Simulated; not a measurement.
# CaCu3C2: a trial structure relaxed, part 3 of 4

The task: take a trial cell of CaCu3C2 to zero force and stress.

DFT PBE, scalar-relativistic, plane waves, PAW. The steps go on from the part before.

## Step 4: Coarse relaxation, continued

The end of the coarse run is made exact in the group found at a tolerance of 0.06 Å and reduced to its primitive cell.

Input file input.yaml:

```yaml
crystal:
  lattice:
    - [5.1519799317, 0.0, 0.0]
    - [-2.5759899658, 4.4617455006, 0.0]
    - [0.0, 0.0, 3.074505028]
  atoms:
    - { symbol: Ca, position: [0.0, 0.0, 0.5] }
    - { symbol: Cu, position: [0.5, 0.0, 0.0] }
    - { symbol: Cu, position: [0.0, 0.5, 0.0] }
    - { symbol: Cu, position: [0.5, 0.5, 0.0] }
    - { symbol: C, position: [0.3333333333, 0.6666666667, 0.5] }
    - { symbol: C, position: [0.6666666667, 0.3333333333, 0.5] }
basis:
  ecutwfc: 420
kpoints:
  mp_grid: { grid: [6, 6, 6] }
hamiltonian:
  xc: pbe
scf:
  occupations: { method: gaussian, width: 0.1 }
  lower_state_search: "off"
output:
  forces: true
  stress: true
  eigenvalues: true
relax:
  adjacent_minimum: "off"
  f_tol: 0.04
  max_steps: 70
  cell: { stress_tol: 0.4 }
```

Command:

```
dft run input.yaml --threads 1 --pin off --max-ram 2560MiB --backend cpu --events-out ev --progress --plain --runs-dir out
```

The log of the run:

```text
Warning: RAYON_NUM_THREADS=1 ignored (pool sized by the plan → 1); use --threads N
Engine: dft, aarch64-unknown-linux-gnu
Pseudopotentials: kind: paw
Pseudopotential: Ca, paw, valence charge 10, recommended cutoff 420 eV (normal), Ca.paw
Pseudopotential: Cu, paw, valence charge 19, recommended cutoff 420 eV (normal), Cu.paw
Pseudopotential: C, paw, valence charge 4, recommended cutoff 420 eV (normal), C.paw
Functional definition: PBE
  parameter kappa = 0.804
  parameter beta = 0.06672455060314922
  exchange = pbe_x(kappa = kappa, mu = beta*pi^2/3)
  correlation = pbe_c(beta = beta)
Crystal: 6 atoms, lattice volume = 70.673 Å³
Basis set: ecut = 420 eV, 1361 PW (Γ), exchange–correlation on 72×72×48 points (8 copies of the dense FFT grid, shifted against one another)
Bands: 45, of which v1, the nominal top of the filled ones, is band 38 counted from 1 (37 counted from 0)
Symmetry: 24 space group operations
Space group: P6/mmm (ITA 191), of the structure as read, at distance tolerance 4.1e-5 Å
k-points: 28 of 216
Non-local potential: Ca, projectors of the file, l = 0: 3, l = 1: 2, l = 2: 2
Non-local potential: Cu, projectors of the file, l = 0: 3, l = 1: 2, l = 2: 3, l = 3: 1
Non-local potential: C, projectors of the file, l = 0: 2, l = 1: 2, l = 2: 1
PAW form: soft (Blöchl's): semilocal exchange-correlation on the pseudo side does not see the compensation charge
PAW one-centre angular grid: Ca, 110 points (default); XC on 64 Gauss nodes
PAW one-centre angular grid: Cu, 590 points (default); XC on 64 Gauss nodes
PAW one-centre angular grid: C, 110 points (default); XC on 64 Gauss nodes
Initial density: superposition of atomic densities (neutral atoms: chi_scale 0, normalization atom), corrected by the library's trained network
Initial wavefunctions: pseudopotential atomic-orbital guess
Functional: x = pbe(κ = 0.804, μ = 0.2195149727645171), c = pbe(β = 0.06672455060314922)
SCF iter   1: F=—  HF=-22189.939682 eV  |F-HF|=—  |Δ(HF+E_count)|=         —  Δρ=8.35e-3  dr2=5.62e-2  ethr=1.77e-3  ⟨swp⟩=7.6  Hψ=5107  notcnv=0
preconditioner: auto → Kerker (q_TF=auto, 2.755 Å⁻¹)  [metal: Δε(μ)=0.059 eV  Ē_g=9.499 eV  σ=0.100 eV  W_gap=0.31  n_scr=26 (ndim 8)  ℏωp=30.9 eV  f_vac=0.000  D(μ)=1.83/eV (n_scr^D=8)]
SCF iter   2: F=—  HF=-22189.930017 eV  |F-HF|=—  |Δ(HF+E_count)|=   9.66e-3  Δρ=3.76e-3  dr2=2.22e-2  ethr=7.50e-5  ⟨swp⟩=1.7  Hψ=1870  notcnv=0  defer=1
SCF iter   3: F=—  HF=-22189.925535 eV  |F-HF|=—  |Δ(HF+E_count)|=   4.48e-3  Δρ=1.46e-3  dr2=2.33e-3  ethr=2.96e-5  ⟨swp⟩=2.0  Hψ=1705  notcnv=0  defer=1
SCF iter   4: F=—  HF=-22189.925270 eV  |F-HF|=—  |Δ(HF+E_count)|=   2.65e-4  Δρ=8.43e-4  dr2=3.26e-4  ethr=3.10e-6  ⟨swp⟩=2.0  Hψ=1618  notcnv=0  defer=1
SCF iter   5: F=—  HF=-22189.925305 eV  |F-HF|=—  |Δ(HF+E_count)|=   3.47e-5  Δρ=3.99e-4  dr2=2.11e-4  ethr=4.35e-7  ⟨swp⟩=2.0  Hψ=1799  notcnv=0  defer=1
SCF iter   6: F=—  HF=-22189.925275 eV  |F-HF|=—  |Δ(HF+E_count)|=   2.98e-5  Δρ=7.51e-5  dr2=8.51e-6  ethr=2.81e-7  ⟨swp⟩=2.0  Hψ=1600  notcnv=0  defer=1
SCF iter   7: F=—  HF=-22189.925257 eV  |F-HF|=—  |Δ(HF+E_count)|=   1.79e-5  Δρ=5.53e-5  dr2=2.92e-6  ethr=1.13e-8  ⟨swp⟩=2.4  Hψ=1798  notcnv=0  defer=8
SCF iter   8: F=—  HF=-22189.925257 eV  |F-HF|=—  |Δ(HF+E_count)|=   4.66e-7  Δρ=1.02e-5  dr2=1.17e-7  ethr=3.90e-9  ⟨swp⟩=2.0  Hψ=1778  notcnv=0  defer=8
SCF iter   9: F=-22189.925257 eV  HF=-22189.925257 eV  |F-HF|=1.77e-8  |Δ(HF+E_count)|=   1.17e-8  Δρ=4.83e-6  dr2=2.58e-8  ethr=1.33e-10  ⟨swp⟩=8.0  Hψ=4337  notcnv=0
SCF 1 converged in 9 iterations: F = -22189.925257 eV  dr2 = 2.58e-8
relax step   1: F+E_penalty+E_count = -22189.92525698 eV  Δ(F+E_penalty+E_count) = +0.000e0 eV  max|allowed force component| = 1.850e-17 eV/Å  Δτ_max = 0.0000 Å  P = -0.017 GPa  Ω = 70.673 Å³  (9 SCF iters, dr2 threshold 1.00e-7 eV, accepted)
Crystal: 6 atoms, lattice volume = 70.781 Å³
Initial density: handed on by an earlier stage of this run
Initial wavefunctions: those handed on with the density
iter 1 solved again at ethr=3.38e-7 eV; its pass at ethr=3.10e-3 eV (dr2=2.54e-4 eV) is discarded
SCF iter   1: F=—  HF=-22189.928685 eV  |F-HF|=—  |Δ(HF+E_count)|=         —  Δρ=6.96e-4  dr2=1.90e-4  ethr=3.38e-7  ⟨swp⟩=3.0  Hψ=5771  notcnv=0
preconditioner: auto → Resta (q_TF=auto, 2.755 Å⁻¹)  ε∞=11.4  [insulator: Δε(μ)=0.125 eV  Ē_g=9.560 eV  σ=0.100 eV  W_gap=0.50  n_scr=26 (ndim 8)  ℏωp=30.9 eV  f_vac=0.000  D(μ)=1.92/eV (n_scr^D=8)  ε∞_Penn≈11.4]
SCF iter   2: F=—  HF=-22189.928644 eV  |F-HF|=—  |Δ(HF+E_count)|=   4.07e-5  Δρ=3.54e-4  dr2=4.65e-5  ethr=2.54e-7  ⟨swp⟩=1.1  Hψ=1328  notcnv=0
preconditioner: auto → Kerker (q_TF=auto, 2.755 Å⁻¹)  [metal: Δε(μ)=0.123 eV  Ē_g=9.559 eV  σ=0.100 eV  W_gap=0.50  n_scr=26 (ndim 8)  ℏωp=30.9 eV  f_vac=0.000  D(μ)=1.91/eV (n_scr^D=8)]
SCF iter   3: F=—  HF=-22189.928651 eV  |F-HF|=—  |Δ(HF+E_count)|=   7.01e-6  Δρ=3.82e-4  dr2=6.51e-5  ethr=6.20e-8  ⟨swp⟩=2.0  Hψ=1865  notcnv=0
SCF iter   4: F=—  HF=-22189.928637 eV  |F-HF|=—  |Δ(HF+E_count)|=   1.43e-5  Δρ=5.32e-5  dr2=1.83e-6  ethr=6.20e-8  ⟨swp⟩=2.0  Hψ=1761  notcnv=0
iter 5 did not close the SCF: its close was put off for the readings that it lacked (scf_convergence_deferred on its scf_iter line)
SCF iter   5: F=-22189.928637 eV  HF=-22189.928637 eV  |F-HF|=1.38e-10  |Δ(HF+E_count)|=   3.19e-8  Δρ=1.07e-5  dr2=9.54e-8  ethr=2.44e-9  ⟨swp⟩=2.4  Hψ=1945  notcnv=0
SCF iter   6: F=-22189.928637 eV  HF=-22189.928637 eV  |F-HF|=5.82e-11  |Δ(HF+E_count)|=   8.46e-9  Δρ=4.12e-6  dr2=1.29e-8  ethr=1.27e-10  ⟨swp⟩=2.0  Hψ=3699  notcnv=0
SCF 2 converged in 6 iterations: F = -22189.928637 eV  dr2 = 1.29e-8
relax step   2: F+E_penalty+E_count = -22189.92863681 eV  Δ(F+E_penalty+E_count) = -3.380e-3 eV  max|allowed force component| = 7.401e-17 eV/Å  Δτ_max = 0.0000 Å  P = -0.167 GPa  Ω = 70.781 Å³  energy of the carried Pulay correction = -1.086e-4 eV  (6 SCF iters, dr2 threshold 6.00e-7 eV, accepted)
Crystal: 6 atoms, lattice volume = 70.620 Å³
iter 1 solved again at ethr=4.41e-6 eV; its pass at ethr=3.10e-3 eV (dr2=3.30e-3 eV) is discarded
SCF iter   1: F=—  HF=-22189.930766 eV  |F-HF|=—  |Δ(HF+E_count)|=         —  Δρ=2.38e-3  dr2=3.28e-3  ethr=4.41e-6  ⟨swp⟩=1.5  Hψ=5162  notcnv=0
preconditioner: auto → Kerker (q_TF=auto, 2.756 Å⁻¹)  [metal: Δε(μ)=0.039 eV  Ē_g=9.553 eV  σ=0.100 eV  W_gap=0.22  n_scr=26 (ndim 8)  ℏωp=30.9 eV  f_vac=0.000  D(μ)=2.26/eV (n_scr^D=8)]
SCF iter   2: F=—  HF=-22189.930348 eV  |F-HF|=—  |Δ(HF+E_count)|=   4.19e-4  Δρ=7.15e-4  dr2=4.28e-4  ethr=4.37e-6  ⟨swp⟩=2.1  Hψ=1717  notcnv=0
SCF iter   3: F=—  HF=-22189.930229 eV  |F-HF|=—  |Δ(HF+E_count)|=   1.19e-4  Δρ=4.34e-4  dr2=1.68e-4  ethr=5.70e-7  ⟨swp⟩=2.5  Hψ=1852  notcnv=0
SCF iter   4: F=—  HF=-22189.930203 eV  |F-HF|=—  |Δ(HF+E_count)|=   2.60e-5  Δρ=9.74e-5  dr2=9.28e-6  ethr=2.24e-7  ⟨swp⟩=2.2  Hψ=1631  notcnv=0
iter 5 did not close the SCF: its close was put off for the readings that it lacked (scf_convergence_deferred on its scf_iter line)
SCF iter   5: F=-22189.930203 eV  HF=-22189.930203 eV  |F-HF|=1.20e-7  |Δ(HF+E_count)|=   1.73e-7  Δρ=2.40e-5  dr2=4.68e-7  ethr=1.24e-8  ⟨swp⟩=2.0  Hψ=1761  notcnv=0
SCF iter   6: F=-22189.930203 eV  HF=-22189.930203 eV  |F-HF|=3.49e-8  |Δ(HF+E_count)|=   5.83e-8  Δρ=9.03e-6  dr2=9.78e-8  ethr=6.23e-10  ⟨swp⟩=2.2  Hψ=4352  notcnv=0
SCF 3 converged in 6 iterations: F = -22189.930203 eV  dr2 = 9.78e-8
relax step   3: F+E_penalty+E_count = -22189.93020305 eV  Δ(F+E_penalty+E_count) = -1.566e-3 eV  max|allowed force component| = 8.327e-17 eV/Å  Δτ_max = 0.0000 Å  P = +0.185 GPa  Ω = 70.620 Å³  energy of the carried Pulay correction = +1.395e-4 eV  (6 SCF iters, dr2 threshold 6.00e-7 eV, accepted)
Initial wavefunctions: pseudopotential atomic-orbital guess (no wavefunctions were taken with the density)
iter 1 solved again at ethr=5.06e-6 eV; its pass at ethr=3.10e-3 eV (dr2=3.79e-3 eV) is discarded
SCF iter   1: F=—  HF=-22189.930067 eV  |F-HF|=—  |Δ(HF+E_count)|=         —  Δρ=1.08e-4  dr2=3.64e-7  ethr=5.06e-6  ⟨swp⟩=2.0  Hψ=7067  notcnv=0
eigensolver tolerance schedule: the retry pair's looser diagonalisation over-reported the residual by 10430.19 of it (diagonalisation noise at an unbounded share of the residual, at the tolerance the schedule requests for it); recorded, not acted on — ethr = c·dr2/N_el stays at c = 1.0e-1
preconditioner: auto → Kerker (q_TF=auto, 2.756 Å⁻¹)  [metal: Δε(μ)=0.043 eV  Ē_g=9.567 eV  σ=0.100 eV  W_gap=0.23  n_scr=26 (ndim 8)  ℏωp=30.9 eV  f_vac=0.000  D(μ)=2.17/eV (n_scr^D=8)]
SCF iter   2: F=—  HF=-22189.930090 eV  |F-HF|=—  |Δ(HF+E_count)|=   2.31e-5  Δρ=5.67e-5  dr2=2.15e-7  ethr=4.85e-10  ⟨swp⟩=2.9  Hψ=2923  notcnv=0
SCF iter   3: F=—  HF=-22189.930098 eV  |F-HF|=—  |Δ(HF+E_count)|=   8.69e-6  Δρ=8.36e-6  dr2=2.31e-8  ethr=2.87e-10  ⟨swp⟩=2.0  Hψ=1863  notcnv=0
SCF iter   4: F=—  HF=-22189.930098 eV  |F-HF|=—  |Δ(HF+E_count)|=   9.10e-9  Δρ=2.89e-6  dr2=6.61e-9  ethr=3.08e-11  ⟨swp⟩=2.9  Hψ=2375  notcnv=0
iter 5 did not close the SCF: its close was put off for the readings that it lacked (scf_convergence_deferred on its scf_iter line)
SCF iter   5: F=-22189.930098 eV  HF=-22189.930098 eV  |F-HF|=3.57e-10  |Δ(HF+E_count)|=   1.39e-8  Δρ=1.00e-6  dr2=1.10e-9  ethr=8.82e-12  ⟨swp⟩=2.4  Hψ=1729  notcnv=0
SCF iter   6: F=-22189.930098 eV  HF=-22189.930098 eV  |F-HF|=5.46e-11  |Δ(HF+E_count)|=  6.55e-11  Δρ=2.20e-7  dr2=7.41e-11  ethr=1.46e-12  ⟨swp⟩=1.7  Hψ=3420  notcnv=0
SCF 4 converged in 6 iterations: F = -22189.930098 eV  dr2 = 7.41e-11
relax step   4: F+E_penalty+E_count = -22189.93009825 eV  Δ(F+E_penalty+E_count) = +1.048e-4 eV  max|allowed force component| = 7.401e-17 eV/Å  Δτ_max = 0.0000 Å  P = +0.186 GPa  Ω = 70.620 Å³  stress off target by 1.96e-1 GPa  SCF on the basis re-selected at this cell (its energy is not comparable with the rows above)  (6 SCF iters)
basis re-selected at this cell: Δ(F+E_penalty+E_count) = +1.048e-4 eV, ΔP = +0.001 GPa vs the last step (what re-selecting the basis moved, of the pressure what is left beyond the Pulay correction that the steps carried, after the strain that the cell walked since its last selection, with what the two solves' SCF thresholds leave and, on support functions, any second-order correction that the steps lacked; it is no measure of the basis error at this ecutwfc). This SCF's stress stands 1.96e-1 GPa from its target on what of the cell is left free (relax.cell.stress_tol is 4.00e-1 GPa) and its largest allowed force component is 7.40e-17 eV/Å (relax.f_tol is 4.00e-2 eV/Å): within both
SCF converged after 6 iterations
Free energy (F): -22189.930098 eV
Harris-Foulkes:  -22189.930098 eV  (|F-HF|=5.46e-11)
Internal energy: -22189.919224 eV  (E = F + TS)
E sigma→0 (E₀):  -22189.924661 eV
Entropy (-TS):   -0.010874 eV (-1.812 meV/atom)
Fermi energy:    14.010603 eV
--- Per-component energies (eV) ---
  E_band       = -1302.337871
  E_kinetic    = 1344.098090
  E_local      = -15285.368607  (includes V_loc(G=0)·N_el)
  E_nonlocal   = 1272.833087
  E_hartree    = 6703.883787
  E_xc         = -502.432258
  E_vxc        = -637.768763  (∫ρ·V_xc dr)
  E_paw        = -6029.099596  (= ΣΔE_a)
  E_vpaw       = -1403.900638  (= ΣTr[D̂ρ^β])
  E_aug_tail   = 0.001001  (compensation charges beyond the density's cutoff)
  E_ewald      = -9693.834729
  E_smearing   = -0.010874  (= −TS)
  E_closure    = 0.000000  (closes the sum)
  Σ components = -22189.930098   (vs F -22189.930098, Δ=0.00e0)
--- Forces (eV/Å), atoms counted from 1 ---
  atom   1  Ca     0.00000000    -0.00000000     0.00000000
  atom   2  Cu    -0.00000000    -0.00000000     0.00000000
  atom   3  Cu     0.00000000     0.00000000     0.00000000
  atom   4  Cu    -0.00000000    -0.00000000     0.00000000
  atom   5  C      0.00000000     0.00000000     0.00000000
  atom   6  C     -0.00000000    -0.00000000     0.00000000
  max |Σ_I F_I| component: 2.36e-28 eV/Å
--- Stress (GPa, compression-positive) ---
        0.195891       0.000000       0.000000
        0.000000       0.195891       0.000000
        0.000000       0.000000       0.166750
  P = ⅓ Tr σ = 0.1862 GPa (1.862 kbar)
--- Band table (eV; the first three rows and the last of 28) ---
  k-point 0: bands = ["-99.4631", "-99.4574", "-99.4574", "-56.8793", "-56.8474", "-56.8408", "-56.8408", "-56.8277", "-56.8277", "-56.7683", "-56.7683", "-56.7508", "-26.6592", "-7.6951", "-7.6951", "-7.4744", "0.7620", "3.6920", "7.5292", "7.5292", "8.4218", "9.1215", "9.3006", "9.7760", "9.7760", "10.3364", "10.3364", "10.8261", "10.8261", "10.9138", "10.9138", "10.9801", "11.5609", "11.5634", "11.5634", "12.7077", "12.7077", "12.9198", "14.7624", "17.4527", "17.8227", "18.5513", "18.5513", "19.4094", "19.4094"]
  k-point 1: bands = ["-99.4630", "-99.4573", "-99.4573", "-56.8791", "-56.8491", "-56.8424", "-56.8424", "-56.8275", "-56.8275", "-56.7681", "-56.7681", "-56.7507", "-26.6340", "-7.6821", "-7.6682", "-7.6682", "1.1379", "3.7088", "7.9236", "7.9236", "8.6090", "8.8002", "9.3427", "9.7555", "9.7555", "9.8367", "9.8367", "10.7986", "10.7986", "10.8490", "10.8490", "10.9234", "11.5629", "11.8538", "12.4115", "12.4115", "12.5731", "12.5731", "15.8349", "15.9461", "17.2520", "17.2520", "18.1959", "19.4137", "19.4137"]
  k-point 2: bands = ["-99.4628", "-99.4572", "-99.4572", "-56.8788", "-56.8525", "-56.8457", "-56.8457", "-56.8272", "-56.8272", "-56.7679", "-56.7679", "-56.7505", "-26.5830", "-8.0780", "-7.6139", "-7.6139", "2.1573", "3.7420", "7.1782", "8.9595", "8.9595", "9.1054", "9.1409", "9.1409", "9.6467", "10.0051", "10.0051", "10.6472", "10.6472", "10.8129", "10.8926", "10.8926", "11.1704", "11.5669", "12.0426", "12.0426", "13.4579", "13.4579", "13.9032", "16.2162", "16.2162", "17.8401", "18.5846", "19.2017", "19.2017"]
  k-point 27: bands = ["-99.4599", "-99.4599", "-99.4571", "-56.8512", "-56.8512", "-56.8508", "-56.8508", "-56.8474", "-56.8222", "-56.7727", "-56.7608", "-56.7608", "-26.5571", "-8.2606", "-7.5925", "-7.5925", "3.4605", "3.4605", "7.2030", "7.2030", "8.6745", "9.3732", "9.3732", "9.6149", "9.9525", "9.9525", "9.9610", "10.6926", "10.7745", "10.7745", "10.8067", "10.8067", "11.1549", "11.2108", "11.2108", "11.8024", "13.7219", "14.7416", "14.7416", "15.8357", "15.8357", "16.2198", "18.5616", "18.5616", "19.6530"]
--- Relaxed structure (3 steps of the walk, 3 accepted, 1 SCFs on fresh bases) ---
  F+E_penalty+E_count = -22189.93009825 eV   max|allowed force component| = 7.401e-17 eV/Å   (the final SCF, on the basis selected at the relaxed cell)
  cell:  # Å, volume = 70.6204 Å³
    - [5.17980669105712, -2.9023563857637482e-11, 0.0]
    - [-2.589903345503425, 4.485844181162592, 0.0]
    - [0.0, 0.0, 3.039293088351864]
  atoms:
    - { symbol: Ca, position: [3.9737360004020604e-35, -3.5971160165451027e-36, 0.4999999999999999] }
    - { symbol: Cu, position: [0.4999999999999999, 4.0389678347315804e-28, 0.0] }
    - { symbol: Cu, position: [0.0, 0.4999999999999999, 0.0] }
    - { symbol: Cu, position: [0.4999999999999999, 0.49999999999999983, 0.0] }
    - { symbol: C, position: [0.3333333333333332, 0.6666666666666665, 0.4999999999999999] }
    - { symbol: C, position: [0.6666666666666667, 0.33333333333333326, 0.4999999999999999] }
```

It took 22 s on 1 thread of Arm Neoverse V1, shared host; peak memory 0.39 GiB.

Step by step:

| step | E - E(step 1) (eV/cell) | largest force component (eV/Å) | pressure (GPa) | volume (Å³) |
| --- | --- | --- | --- | --- |
| 1 | 0.0000 | 0.0000 | -0.02 | 70.67 |
| 2 | -0.0034 | 0.0000 | -0.17 | 70.78 |
| 3 | -0.0049 | 0.0000 | 0.18 | 70.62 |
| 4 | -0.0048 | 0.0000 | 0.19 | 70.62 |

Step 1 is the start. Step 4 repeats the geometry before it on a plane-wave basis chosen anew for that cell, so its energy need not be comparable with the rows above.

|  | before | after | change |
| --- | --- | --- | --- |
| a (Å) | 5.152 | 5.180 | +0.5 % |
| b (Å) | 5.152 | 5.180 | +0.5 % |
| c (Å) | 3.075 | 3.039 | -1.1 % |
| volume (Å³/atom) | 11.78 | 11.77 | -0.1 % |
| shortest distance (Å) | 2.139 | 2.132 | -0.3 % |
| space group (0.01 Å) | P6/mmm | P6/mmm | same |

The run keeps the 24 symmetry operations of the start, so it could not have lowered the symmetry.

[end of part 3 of 4]
